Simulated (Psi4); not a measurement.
# SnH2OF (SMILES [OH][SnH][F]): U-revPBE0-D3(BJ)+ATM/def2-SV(P) (density fitting, core potential), part 2 of 2

Psi4 1.11. The steps go on from the part before.

## 3. The distorted shape, same level

Input file input.json:

```json
{
  "schema_name": "qcschema_input",
  "schema_version": 1,
  "molecule": {
    "schema_name": "qcschema_molecule",
    "schema_version": 2,
    "symbols": ["O", "Sn", "F", "H", "H"],
    "geometry": [-1.66298923, -2.82980062, -0.19326229, 0.5582251, 0.76269346, 1.20205479, -0.09543117, 3.17927523, -1.46094727, -3.19574608, -2.42993457, -1.0846461, 3.74959458, -0.01908623, 0.99305108],
    "molecular_charge": 0,
    "molecular_multiplicity": 2
  },
  "driver": "gradient",
  "model": {
    "method": "revpbe0-d3bjatm",
    "basis": "def2-SV(P)"
  },
  "keywords": {
    "reference": "uks",
    "scf_type": "df"
  }
}
```

The run is started by

```console
$ psi4 --qcschema input.json -n 1 --memory 1600MB
```

stdout:

```text
Psi4 1.11 release

gradient() will perform analytic gradient computation.

   => Loading Basis Set <=

    Name: DEF2-SV(P)
    Role: ORBITAL
    Keyword: BASIS

    !!!  WARNING: ECP capability is in beta. Please check occupations closely.  !!!

   => REVPBE0-D3(BJ)ATM: Empirical Dispersion <=

        s6 =       1.000000
        s8 =       1.758800
        a1 =       0.467900
        a2 =       3.761900
        s9 =       1.000000

         ---------------------------------------------------------
                                   SCF
                              UKS Reference
                        1 Threads,   1525 MiB Core
         ---------------------------------------------------------

  ==> Geometry <==

    Molecular point group: c1
    Full point group: C1

    Geometry (in Bohr), charge = 0, multiplicity = 2:

       Center              X                  Y                   Z               Mass
    ------------   -----------------  -----------------  -----------------  -----------------
         O           -1.912035811061    -3.493355510202    -0.914624735782    15.994914619570
         SN           0.309178518939     0.099138569798     0.480692344218   119.902201630000
         F           -0.344477751061     2.515720339798    -2.182309715782    18.998403162730
         H           -3.444792661061    -3.093489460202    -1.806008545782     1.007825032230
         H            3.500547998939    -0.682641120202     0.271688634218     1.007825032230

  Running in c1 symmetry.

  Rotational constants: A =      0.31457  B =      0.16015  C =      0.10965 [cm^-1]
  Rotational constants: A =   9430.44038  B =   4801.05372  C =   3287.17066 [MHz]
  Nuclear repulsion =  124.667803941580985

  Charge       = 0
  Multiplicity = 2
  Electrons    = 41
  Nalpha       = 21
  Nbeta        = 20

  ==> Algorithm <==

  SCF Algorithm Type is DF.
  DIIS enabled.
  MOM disabled.
  Fractional occupation disabled.
  Guess Type is SAD.
  Energy threshold   = 1.00e-08
  Density threshold  = 1.00e-08
  Integral threshold = 1.00e-12

  ==> Primary Basis <==

  Basis Set: DEF2-SV(P)
    Blend: DEF2-SV(P)
    Number of shells: 26
    Number of basis functions: 58
    Number of Cartesian functions: 62
    Spherical Harmonics?: true
    Max angular momentum: 2

  Core potential: DEF2-SV(P)
    Number of shells: 4
    Number of ECP primitives: 18
    Number of ECP core electrons: 28
    Max angular momentum: 3

  ==> DFT Potential <==

   => LibXC <=

    Version 7.1.2

   => Composite Functional: REVPBE0-D3BJATM <=

   revPBE0 Hybrid GGA Exchange-Correlation Functional

    Deriv               =              1
    GGA                 =           TRUE
    Meta                =          FALSE

    Exchange Hybrid     =           TRUE
    MP2 Hybrid          =          FALSE

   => Exchange Functionals <=

    0.7500   XC_GGA_X_PBE_R

   => Exact (HF) Exchange <=

    0.2500               HF

   => Correlation Functionals <=

    1.0000     XC_GGA_C_PBE

   => LibXC Density Thresholds  <==

    XC_GGA_C_PBE:  1.00E-12
    XC_GGA_X_PBE_R:  1.00E-15

   => Molecular Quadrature <=

    Radial Scheme          =       TREUTLER
    Pruning Scheme         =           NONE
    Nuclear Scheme         =       TREUTLER

    Blocking Scheme        =         OCTREE
    BS radius alpha        =              1
    Pruning alpha          =              1
    Radial Points          =             75
    Spherical Points       =            302
    Total Points           =         109117
    Total Blocks           =            863
    Max Points             =            255
    Max Functions          =             58
    Weights Tolerance      =       1.00E-15

   => Loading Basis Set <=

    Name: (DEF2-SV(P) AUX)
    Role: JKFIT
    Keyword: DF_BASIS_SCF

  ==> Integral Setup <==

  DFHelper Memory: AOs need 0.012 GiB; user supplied 0.977 GiB.
  SCF_SUBTYPE=INCORE selected. In-core MEM_DF algorithm will be used.
  Using in-core AOs.

  ==> MemDFJK: Density-Fitted J/K Matrices <==

    J tasked:                   Yes
    K tasked:                   Yes
    wK tasked:                   No
    Memory [MiB]:              1000
    Algorithm:                 Core
    Schwarz Cutoff:           1E-12
    Mask sparsity (%):       1.3080
    Fitting Condition:        1E-10

   => Auxiliary Basis Set <=

  Basis Set: (DEF2-SV(P) AUX)
    Blend: DEF2-UNIVERSAL-JKFIT
    Number of shells: 108
    Number of basis functions: 408
    Number of Cartesian functions: 535
    Spherical Harmonics?: true
    Max angular momentum: 5

  Cached 100.0% of DFT collocation blocks in 0.141 [GiB].

  Minimum eigenvalue in the overlap matrix is 4.2363983224E-02.
  Reciprocal condition number of the overlap matrix is 1.2132678223E-02.
    Using symmetric orthogonalization.

  ==> Pre-Iterations <==

  SCF Guess: Superposition of Atomic Densities via on-the-fly atomic UHF (no occupation information).

   -------------------------
    Irrep   Nso     Nmo
   -------------------------
     A         58      58
   -------------------------
    Total      58      58
   -------------------------

  ==> Iterations <==

                           Total Energy        Delta E     RMS |[F,P]|

   @DF-UKS iter SAD:  -388.42960656058330   -3.88430e+02   0.00000e+00
   @DF-UKS iter   1:  -390.05553274243192   -1.62593e+00   1.42147e-02 ADIIS/DIIS
   @DF-UKS iter   2:  -387.07599860683121    2.97953e+00   3.69104e-02 ADIIS/DIIS
   @DF-UKS iter   3:  -390.23698744915959   -3.16099e+00   8.72047e-03 ADIIS/DIIS
   @DF-UKS iter   4:  -390.31155533415193   -7.45679e-02   5.12972e-03 ADIIS/DIIS
   @DF-UKS iter   5:  -390.34291694704922   -3.13616e-02   9.43448e-04 ADIIS/DIIS
   @DF-UKS iter   6:  -390.34445205206487   -1.53511e-03   5.18105e-04 ADIIS/DIIS
   @DF-UKS iter   7:  -390.34507911553374   -6.27063e-04   1.07754e-04 ADIIS/DIIS
   @DF-UKS iter   8:  -390.34516008759658   -8.09721e-05   5.91886e-05 DIIS
   @DF-UKS iter   9:  -390.34518696446992   -2.68769e-05   2.49941e-05 DIIS
   @DF-UKS iter  10:  -390.34519050587556   -3.54141e-06   7.63050e-06 DIIS
   @DF-UKS iter  11:  -390.34519079622521   -2.90350e-07   1.66068e-06 DIIS
   @DF-UKS iter  12:  -390.34519081423059   -1.80054e-08   6.70340e-07 DIIS
   @DF-UKS iter  13:  -390.34519081721982   -2.98922e-09   3.75936e-07 DIIS
   @DF-UKS iter  14:  -390.34519081859798   -1.37817e-09   1.42752e-07 DIIS
   @DF-UKS iter  15:  -390.34519081882701   -2.29022e-10   4.72953e-08 DIIS
   @DF-UKS iter  16:  -390.34519081886174   -3.47313e-11   3.11686e-08 DIIS
   @DF-UKS iter  17:  -390.34519081886725   -5.51381e-12   4.85232e-09 DIIS
  Energy and wave function converged.

  ==> Post-Iterations <==

   Electrons on quadrature grid:
      Nalpha   =   21.0000060870 ; deviation = 6.087e-06
      Nbeta    =   20.0000052591 ; deviation = 5.259e-06
      Ntotal   =   41.0000113462 ; deviation = 1.135e-05

   @Spin Contamination Metric:   1.559788016E-02
   @S^2 Expected:                7.500000000E-01
   @S^2 Observed:                7.655978802E-01
   @S   Expected:                5.000000000E-01
   @S   Observed:                5.000000000E-01

    Orbital Energies [Eh]
    ---------------------

    Alpha Occupied:

       1A    -24.732525     2A    -19.208884     3A     -5.189030
       4A     -3.523704     5A     -3.521095     6A     -3.518675
       7A     -1.155479     8A     -1.085522     9A     -1.084778
      10A     -1.082555    11A     -1.081073    12A     -1.057504
      13A     -0.958001    14A     -0.532286    15A     -0.447495
      16A     -0.413494    17A     -0.396221    18A     -0.389418
      19A     -0.342361    20A     -0.300192    21A     -0.264951

    Alpha Virtual:

      22A     -0.042401    23A     -0.013878    24A      0.036817
      25A      0.106113    26A      0.172356    27A      0.213401
      28A      0.247322    29A      0.272973    30A      0.336287
      31A      0.358250    32A      0.375838    33A      0.445916
      34A      0.527614    35A      0.675512    36A      0.687272
      37A      1.007217    38A      1.011864    39A      1.160611
      40A      1.239162    41A      1.281252    42A      1.291199
      43A      1.367063    44A      1.682422    45A      2.615111
      46A      2.631348    47A      2.661684    48A      2.703950
      49A      3.060593    50A      3.122091    51A      3.124426
      52A      3.131491    53A      3.138787    54A      3.219999
      55A     14.476260    56A     14.720758    57A     15.019101
      58A     51.776106

    Beta Occupied:

       1A    -24.730484     2A    -19.200295     3A     -5.187138
       4A     -3.521541     5A     -3.519649     6A     -3.517457
       7A     -1.151342     8A     -1.082867     9A     -1.081269
      10A     -1.079610    11A     -1.078646    12A     -1.054182
      13A     -0.935381    14A     -0.515938    15A     -0.438660
      16A     -0.400274    17A     -0.389983    18A     -0.380446
      19A     -0.301972    20A     -0.279613

    Beta Virtual:

      21A     -0.152636    22A     -0.024196    23A     -0.002485
      24A      0.058860    25A      0.111050    26A      0.178626
      27A      0.229360    28A      0.254088    29A      0.279541
      30A      0.352280    31A      0.369495    32A      0.398220
      33A      0.464769    34A      0.537547    35A      0.691492
      36A      0.698048    37A      1.017222    38A      1.034133
      39A      1.167392    40A      1.249888    41A      1.284113
      42A      1.295820    43A      1.375469    44A      1.687194
      45A      2.629935    46A      2.649122    47A      2.689030
      48A      2.729887    49A      3.071163    50A      3.124504
      51A      3.126756    52A      3.136627    53A      3.142210
      54A      3.224602    55A     14.483429    56A     14.722436
      57A     15.021406    58A     51.777671

    Final Occupation by Irrep:
              A
    DOCC [    20 ]
    SOCC [     1 ]
    NA   [    21 ]
    NB   [    20 ]

  @DF-UKS Final Energy:  -390.34519081886725

   => Energetics <=

    Nuclear Repulsion Energy =            124.6678039415809849
    One-Electron Energy =                -869.4553539520109098
    Two-Electron Energy =                 383.2282309902332145
    DFT Exchange-Correlation Energy =     -28.7808441187724284
    Empirical Dispersion Energy =          -0.0050276798981389
    VV10 Nonlocal Energy =                  0.0000000000000000
    Total Energy =                       -390.3451908188672519

  UHF NO Occupations:
  HONO-2 :   19  A 1.9986972
  HONO-1 :   20  A 1.9937799
  HONO-0 :   21  A 1.0000000
  LUNO+0 :   22  A 0.0062201
  LUNO+1 :   23  A 0.0013028
  LUNO+2 :   24  A 0.0001125
  LUNO+3 :   25  A 0.0000683

Computation Completed

Properties will be evaluated at   0.000000,   0.000000,   0.000000 [a0]

Properties computed using the SCF density matrix

 Multipole Moments:

 ------------------------------------------------------------------------------------
     Multipole            Electronic (a.u.)      Nuclear  (a.u.)        Total (a.u.)
 ------------------------------------------------------------------------------------

 L = 1.  Multiply by 2.5417464519 to convert [e a0] to [Debye]
 Dipole X            :         11.7054538          -11.5389035            0.1665503
 Dipole Y            :          7.1780112           -6.9004431            0.2775682
 Dipole Z            :         18.7068182          -17.9168737            0.7899445
 Magnitude           :                                                    0.8536952

 ------------------------------------------------------------------------------------

	total time  =          5 seconds =       0.08 minutes

         ------------------------------------------------------------
                                   SCF GRAD
         ------------------------------------------------------------

  ==> Geometry <==

    Molecular point group: c1
    Full point group: C1

    Geometry (in Bohr), charge = 0, multiplicity = 2:

       Center              X                  Y                   Z               Mass
    ------------   -----------------  -----------------  -----------------  -----------------
         O           -1.912035811061    -3.493355510202    -0.914624735782    15.994914619570
         SN           0.309178518939     0.099138569798     0.480692344218   119.902201630000
         F           -0.344477751061     2.515720339798    -2.182309715782    18.998403162730
         H           -3.444792661061    -3.093489460202    -1.806008545782     1.007825032230
         H            3.500547998939    -0.682641120202     0.271688634218     1.007825032230

  Nuclear repulsion =  124.667803941580985

  ==> Basis Set <==

  Basis Set: DEF2-SV(P)
    Blend: DEF2-SV(P)
    Number of shells: 26
    Number of basis functions: 58
    Number of Cartesian functions: 62
    Spherical Harmonics?: true
    Max angular momentum: 2

  Core potential: DEF2-SV(P)
    Number of shells: 4
    Number of ECP primitives: 18
    Number of ECP core electrons: 28
    Max angular momentum: 3

  ==> DFJKGrad: Density-Fitted SCF Gradients <==

    Gradient:                    1
    J tasked:                  Yes
    K tasked:                  Yes
    wK tasked:                  No
    Integrals threads:           1
    Memory [MiB]:             1144
    Schwarz Cutoff:          1E-12
    Fitting Condition:       1E-10

   => Auxiliary Basis Set <=

  Basis Set: (DEF2-SV(P) AUX)
    Blend: DEF2-UNIVERSAL-JKFIT
    Number of shells: 108
    Number of basis functions: 408
    Number of Cartesian functions: 535
    Spherical Harmonics?: true
    Max angular momentum: 5

  ==> DFT Potential <==

   => LibXC <=

    Version 7.1.2

   => Composite Functional: REVPBE0-D3BJATM <=

   revPBE0 Hybrid GGA Exchange-Correlation Functional

    Deriv               =              1
    GGA                 =           TRUE
    Meta                =          FALSE

    Exchange Hybrid     =           TRUE
    MP2 Hybrid          =          FALSE

   => Exchange Functionals <=

    0.7500   XC_GGA_X_PBE_R

   => Exact (HF) Exchange <=

    0.2500               HF

   => Correlation Functionals <=

    1.0000     XC_GGA_C_PBE

   => LibXC Density Thresholds  <==

    XC_GGA_C_PBE:  1.00E-12
    XC_GGA_X_PBE_R:  1.00E-15

   => Molecular Quadrature <=

    Radial Scheme          =       TREUTLER
    Pruning Scheme         =           NONE
    Nuclear Scheme         =       TREUTLER

    Blocking Scheme        =         OCTREE
    BS radius alpha        =              1
    Pruning alpha          =              1
    Radial Points          =             75
    Spherical Points       =            302
    Total Points           =         109117
    Total Blocks           =            863
    Max Points             =            255
    Max Functions          =             58
    Weights Tolerance      =       1.00E-15

  -Total Gradient:
     Atom            X                  Y                   Z
    ------   -----------------  -----------------  -----------------
       1       -0.039147439788    -0.034059423277    -0.022882670740
       2        0.037731184249     0.047798232753     0.009081485905
       3       -0.000584038978    -0.006257974029     0.007402202298
       4        0.008301547652    -0.008960179243     0.004173106238
       5       -0.006528514597     0.001557653676     0.002371320285

	total time  =          1 seconds =       0.02 minutes

    Psi4 run time: 0:00:06.04
```

The result, in JSON:

```text
{
 "driver": "gradient",
 "model": {
  "method": "revpbe0-d3bjatm",
  "basis": "def2-SV(P)"
 },
 "success": true,
 "return_result": [-0.03914743978838063, -0.03405942327722589, -0.022882670740305738, 0.03773118424935926, 0.047798232753119445, 0.009081485905267875, -0.000584038977742992, -0.0062579740288957525, 0.007402202298290198, 0.00830154765154845, -0.00896017924340758, 0.004173106238202405, -0.006528514596820927, 0.0015576536764371402, 0.002371320284585945],
 "properties": {
  "calcinfo_nbasis": 58,
  "calcinfo_nmo": 58,
  "calcinfo_nalpha": 21,
  "calcinfo_nbeta": 20,
  "calcinfo_natom": 5,
  "nuclear_repulsion_energy": 124.66780394158098,
  "return_energy": -390.34519081886725,
  "return_gradient": [-0.03914743978838063, -0.03405942327722589, -0.022882670740305738, 0.03773118424935926, 0.047798232753119445, 0.009081485905267875, -0.000584038977742992, -0.0062579740288957525, 0.007402202298290198, 0.00830154765154845, -0.00896017924340758, 0.004173106238202405, -0.006528514596820927, 0.0015576536764371402, 0.002371320284585945],
  "scf_one_electron_energy": -869.4553539520109,
  "scf_two_electron_energy": 383.2282309902332,
  "scf_xc_energy": -28.78084411877243,
  "scf_dispersion_correction_energy": -0.005027679898138852,
  "scf_dipole_moment": [0.1665502629318656, 0.27756815538769253, 0.789944520845367],
  "scf_total_energy": -390.34519081886725,
  "scf_total_gradient": [-0.03914743978838063, -0.03405942327722589, -0.022882670740305738, 0.03773118424935926, 0.047798232753119445, 0.009081485905267875, -0.000584038977742992, -0.0062579740288957525, 0.007402202298290198, 0.00830154765154845, -0.00896017924340758, 0.004173106238202405, -0.006528514596820927, 0.0015576536764371402, 0.002371320284585945],
  "scf_iterations": 17
 }
}
```

It took 7.2 s on 1 thread of INTEL XEON PLATINUM 8581C at 2.10GHz (Emerald Rapids), shared host; peak memory 0.37 GiB.

## 4. Outcome

The summary covers parts 1 to 2.

At U-revPBE0-D3(BJ)+ATM/def2-SV(P) (density fitting, core potential):

| quantity | value |
| --- | --- |
| first shape: total energy | -390.37165 Eh |
| first shape: dipole moment | 1.81 D |
| first shape: HOMO energy (highest over α and β) | -6.79 eV |
| first shape: LUMO energy (lowest over α and β) | -3.66 eV |
| first shape: dispersion energy | -13.88 kJ/mol |
| first shape: ⟨S²⟩ | 0.755 |
| first shape: largest force on an atom | 0.765 eV/Å |
| distorted shape: total energy | -390.34519 Eh |
| distorted shape: dipole moment | 2.17 D |
| distorted shape: HOMO energy (highest over α and β) | -7.21 eV |
| distorted shape: LUMO energy (lowest over α and β) | -4.15 eV |
| distorted shape: dispersion energy | -13.20 kJ/mol |
| distorted shape: ⟨S²⟩ | 0.766 |
| distorted shape: largest force on an atom | 3.166 eV/Å |
| energy change with the O1–Sn2 bond stretched from 1.962 to 2.354 Å | 0.720 eV |

With the O1–Sn2 bond stretched from 1.962 to 2.354 Å the energy rises by 0.72 eV (16.6 kcal/mol). The first shape isn't relaxed at this level, so the change isn't measured from a minimum. The largest force (first shape) is 0.76 eV/Å: the shape isn't a stationary point for this species at this level.
